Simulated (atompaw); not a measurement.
# Pseudopotential generation for protactinium: PAW (atompaw), PBEsol

Do these settings give a usable potential? It is generated, then checked for scattering, ghosts and hardness.

Method: atompaw 4.2.0.5, PBEsol, scalar-relativistic.

## 1. Starting point

Typed settings, in words:

```
element                 : protactinium (Pa, Z = 91)
type                    : PAW
frozen core             : [Xe] 4f14 5d10
valence charge          : 13
reference configuration : 5f1 6s2 6p6 6d2 7s2 7p0
partial waves           : 6s (bound): rc 2.80 bohr; 7s (bound): rc 3.00 bohr; 6p (bound): rc 3.00 bohr; 7p (bound, empty): rc 3.00 bohr; 6d (bound): rc 3.00 bohr; 6d channel at 2.9 Ry: rc 3.00 bohr; 5f (bound): rc 1.45 bohr; 5f channel at 0.75 Ry: rc 3.00 bohr
local potential         : troulliermartins scheme with l = 4 at 0.5 Ry, radius 2.70 bohr
core correction         : smooth core density matched at 2.30 bohr
augmentation charge     : sinc compensation charge, radius 2.75 bohr; PAW radius 3.00 bohr; waves and projectors: custom polynom vanderbiltortho
```

## 2. The generation run

Pa.input reads:

```
Pa 91
GGA-PBESOL scalarrelativistic loggrid 2001 logderivrange -6 5 276
7 7 6 5 0 0
7 1 0
6 2 2
5 3 1
0 0 0
c
c
c
c
c
v
v
c
c
c
c
v
v
c
c
c
v
c
v
3
3.00 2.75 2.70 2.30
n
n
y
2.9
n
y
0.75
n
custom polynom vanderbiltortho sinc
4 0.5 troulliermartins
2.80
3.00
3.00
3.00
3.00
3.00
1.45
3.00
PWSCFOUT
UPFDX 0.0125d0 UPFXMIN -7.d0 UPFZMESH 91.d0
END
```

Started as:

```console
atompaw < Pa.input > Pa.log
```

Output in the file Pa (summary file):

```text
 Completed calculations for Pa (AE)

 Exchange-correlation type: GGA, Perdew-Burke-Ernzerhof modified (PBEsol)

 Radial integration grid is logarithmic 
 r0 =   7.6178356E-05 h =   6.9322304E-03   n =      2001 rmax =   8.0000000E+01

 Scalar relativistic calculation

 AEatom converged in  36 iterations
   nz     =  91.00
   delta  =       4.795184829086E-14

 All Electron Orbital energies:         
  n  l      occupancy      energy
  1  0      2.0000000E+00 -8.3069762E+03
  2  0      2.0000000E+00 -1.5469551E+03
  3  0      2.0000000E+00 -3.8930228E+02
  4  0      2.0000000E+00 -9.8670050E+01
  5  0      2.0000000E+00 -2.1983229E+01
  6  0      2.0000000E+00 -3.5571179E+00
  7  0      2.0000000E+00 -3.3376763E-01
  2  1      6.0000000E+00 -1.2893370E+03
  3  1      6.0000000E+00 -3.1762830E+02
  4  1      6.0000000E+00 -7.5257681E+01
  5  1      6.0000000E+00 -1.4788582E+01
  6  1      6.0000000E+00 -1.7932920E+00
  7  1      0.0000000E+00 -8.9090607E-02
  3  2      1.0000000E+01 -2.5457751E+02
  4  2      1.0000000E+01 -5.1401962E+01
  5  2      1.0000000E+01 -7.1426962E+00
  6  2      2.0000000E+00 -2.3029340E-01
  4  3      1.4000000E+01 -2.5981157E+01
  5  3      1.0000000E+00 -3.7915204E-01

 Total energy
   Total                    :   -54398.35774724095972

 ---
 Completed calculations for Pa (SC)

 Exchange-correlation type: GGA, Perdew-Burke-Ernzerhof modified (PBEsol)

 Radial integration grid is logarithmic 
 r0 =   7.6178356E-05 h =   6.9322304E-03   n =      2001 rmax =   8.0000000E+01

 Scalar relativistic calculation

 SCatom converged in   5 iterations
   nz     =  91.00
   delta  =       3.415209120417E-15

 Valence Electron Orbital energies:         
  n  l      occupancy      energy
   6  0      2.0000000E+00 -3.5571179E+00
   7  0      2.0000000E+00 -3.3376763E-01
   6  1      6.0000000E+00 -1.7932920E+00
   7  1      0.0000000E+00 -8.9090610E-02
   6  2      2.0000000E+00 -2.3029340E-01
   5  3      1.0000000E+00 -3.7915204E-01

 Total energy
   Total                    :   -54398.35774724260409
   Valence                  :     -982.31978232866788

 PAW parameters: 
       lmax =            3
         rc =    3.0133648230640806     
        irc =         1528
   rc_shape =    2.7536738258892535     
    rc_vloc =    2.7157580154843934     
    rc_core =    2.3154984147278763     
   Vloc: Norm-conserving Troullier-Martins with l= 4;e=   5.0000E-01
   Projector type: polynomial pseudization + Vanderbilt ortho.
   Sinc^2 compensation charge shape zeroed at   2.7537E+00

 Number of basis functions     8
 No.   n  nodes  l      Energy         Cp coeff         Occ
  1    6    5    0   -0.3557118E+01  0.5008044E+00  0.2000000E+01
  2    7    6    0   -0.3337676E+00  0.7352840E+01  0.2000000E+01
  3    6    4    1   -0.1793292E+01  0.4113402E+01  0.6000000E+01
  4    7    5    1   -0.8909061E-01  0.7067503E+02  0.0000000E+00
  5    6    3    2   -0.2302934E+00  0.5368567E+01  0.2000000E+01
  6  999    4    2    0.2900000E+01  0.1561674E+01  0.0000000E+00
  7    5    1    3   -0.3791520E+00 -0.4736476E+00  0.1000000E+01
  8  999    2    3    0.7500000E+00  0.4186220E+01  0.0000000E+00

 Eigenvalues of overlap operator (in the basis of projectors):
    1        5.82973038E-01
    2        6.54559300E-01
    3        1.70388385E+00
    4        2.04907607E+00
    5        1.86295089E+01
    6        2.87528103E+01
    7        3.41957474E+02
    8        1.10114439E+03

 Orbital leakage outside PAW augmentation regions
   orb  is_core?  %out_of_sphere
   1 0    T           0.00
   2 0    T           0.00
   3 0    T           0.00
   4 0    T          -0.00
   5 0    T           0.00
   6 0    F           0.57
   7 0    F          76.61
   2 1    T           0.00
   3 1    T           0.00
   4 1    T           0.00
   5 1    T           0.00
   6 1    F           4.28
   7 1    F          94.69
   3 2    T           0.00
   4 2    T           0.00
   5 2    T           0.00
   6 2    F          44.04
   4 3    T           0.00
   5 3    F           3.92

 Summary of PAW energies
   Total valence energy     :   -982.31980354568600
   Smooth energy            :      5.47011975374732
   One center               :   -987.78992329943333
   Smooth kinetic           :     21.35949760355844
   Vloc energy              :    -15.46627992394278
   Smooth exch-corr         :     -9.47223206267193
   One-center xc            :   -902.11549287418518
```

It took 7.5 s on 1 thread of AMD EPYC 9R45, shared host.

All-electron and pseudo partial waves u(r) = r·R(r), from the program's wave files:

```csv
r (bohr),6d AE,6d PS
0.115,-0.1022,0.0003
0.231,0.1579,0.0025
0.346,0.1270,0.0083
0.462,-0.0710,0.0194
0.577,-0.2296,0.0366
0.692,-0.2890,0.0609
0.808,-0.2596,0.0926
0.923,-0.1735,0.1311
1.038,-0.0594,0.1757
1.154,0.0635,0.2257
1.269,0.1800,0.2787
1.385,0.2855,0.3337
1.500,0.3751,0.3878
1.615,0.4488,0.4394
1.731,0.5078,0.4870
1.846,0.5523,0.5283
1.962,0.5848,0.5628
2.077,0.6064,0.5890
2.192,0.6193,0.6072
2.308,0.6250,0.6177
2.423,0.6247,0.6209
2.538,0.6197,0.6182
2.654,0.6110,0.6105
2.769,0.5994,0.5993
2.885,0.5855,0.5855
3.000,0.5701,0.5701
```

## 3. Logarithmic derivatives

Taken from the files of the generation run. The phase is arctan(r·u′/u) with u = r·R, unwrapped, with energies in Ry. A pole is an energy at which the radial function vanishes at the test radius. The pseudo phase is shifted by a multiple of π to meet the all-electron one at the reference energy. Levels narrower than the energy grid can be missing from the poles. The last column is the largest difference on the grid between −1 and +1 Ry.

```tsv
channel	radius (bohr)	reference (Ry)	poles AE	poles PS	window around the reference with phases within 0.05 rad (Ry)	largest difference near zero (rad)
s	3.01	-0.33	-3.49, 2.50	-3.49, 2.06, 3.87	below 2.1	0.013
p	3.01	-0.09	-1.54, 4.29	-1.54, 3.94	below 4.6	0.005
d	3.01	-0.23	0.80	0.80	the whole range	0.000
f	3.01	-0.38	-0.26, 3.88	-0.26, 2.91	below 1.4	0.007
```

Phases (rad) along the scan:

```csv
E (Ry),s AE,s PS,f AE,f PS
-6.00,1.417,1.417,1.439,1.438
-5.52,1.408,1.408,1.434,1.432
-5.04,1.395,1.395,1.428,1.426
-4.56,1.377,1.377,1.421,1.419
-4.08,1.339,1.338,1.413,1.411
-3.60,-0.766,-0.767,1.403,1.401
-3.12,-1.734,-1.734,1.392,1.389
-2.64,-1.782,-1.782,1.377,1.375
-2.16,-1.823,-1.824,1.358,1.355
-1.68,-1.878,-1.879,1.331,1.328
-1.20,-1.967,-1.968,1.284,1.280
-0.72,-2.148,-2.149,1.136,1.132
-0.24,-2.668,-2.668,-1.603,-1.604
0.24,-3.809,-3.817,-1.840,-1.841
0.72,-4.344,-4.356,-1.991,-1.991
1.20,-4.531,-4.547,-2.306,-2.317
1.68,-4.623,-4.648,-3.314,-3.490
2.16,-4.681,-4.731,-4.221,-4.376
2.64,-4.724,-4.900,-4.494,-4.630
3.12,-4.760,-7.630,-4.611,-4.771
3.60,-4.796,-7.819,-4.681,-4.912
4.08,-4.836,-7.875,-4.732,-5.176
4.56,-4.888,-7.916,-4.779,-6.117
```

## 4. Cutoff and ghost test in a Bessel basis

This step uses the generator's waves and projectors in a separate script. Basis: spherical Bessel functions vanishing at 20 bohr, q² up to the cutoff; potential fixed at the reference.

All-electron valence levels (Ry): 6s -3.5571, 7s -0.3338, 6p -1.7933, 7p -0.0891, 6d -0.2303, 5f -0.3792. The lowest levels of each channel (Ry) by cutoff; the last column sums, over occupied levels, occupation times the distance from the level at 400 Ry. A positive value at high cutoff is not a bound level.

```csv
cutoff (Ry),s #1,s #2,p #1,p #2,d #1,f #1,Σ f·Δε (mRy)
8,-3.5564,-0.3335,-1.7918,-0.0889,-0.2289,0.0980,490.7
12,-3.5568,-0.3337,-1.7927,-0.0890,-0.2300,0.0980,482.0
18,-3.5571,-0.3338,-1.7933,-0.0890,-0.2303,0.0979,477.5
25,-3.5571,-0.3338,-1.7933,-0.0890,-0.2303,0.0978,477.0
35,-3.5571,-0.3338,-1.7933,-0.0890,-0.2303,-0.2518,127.4
45,-3.5571,-0.3338,-1.7933,-0.0891,-0.2303,-0.3620,17.2
50,-3.5571,-0.3338,-1.7933,-0.0891,-0.2303,-0.3720,7.1
55,-3.5571,-0.3338,-1.7933,-0.0891,-0.2303,-0.3752,3.9
70,-3.5571,-0.3338,-1.7933,-0.0891,-0.2303,-0.3761,3.0
90,-3.5571,-0.3338,-1.7933,-0.0891,-0.2303,-0.3785,0.6
110,-3.5571,-0.3338,-1.7933,-0.0891,-0.2303,-0.3789,0.2
400,-3.5571,-0.3338,-1.7933,-0.0891,-0.2303,-0.3791,0.0
```

The sum stays within 10 mRy from 50 Ry and within 1 mRy from 90 Ry. The sum leaves out empty levels, which can need more. Ghost test: no level below the all-electron spectrum of its channel (s, p, d, f tested).

## 5. Results

```
                                                quantity                                              value
               cutoffs for 10 and 1 mRy, occupied levels                                    50 Ry and 90 Ry
                                            bound ghosts                                         none found
largest phase difference near zero energy, channels read                                          0.013 rad
         lowest eigenvalue of the overlap (Bessel basis)                                          0.443 (f)
        share of valence orbitals outside the PAW sphere  6s 1 %, 7s 77 %, 6p 4 %, 7p 95 %, 6d 44 %, 5f 4 %
                                                UPF file                                            written
```

By its cutoff, 50 Ry for the looser tolerance, it is of middling hardness. The slowest occupied level is 5f: taken alone it needs 90 Ry to come within 1 mRy, against 10 Ry for 6p. No bound ghost shows below the valence levels. Near zero energy the phases of the channels with partial waves agree within 0.013 rad.
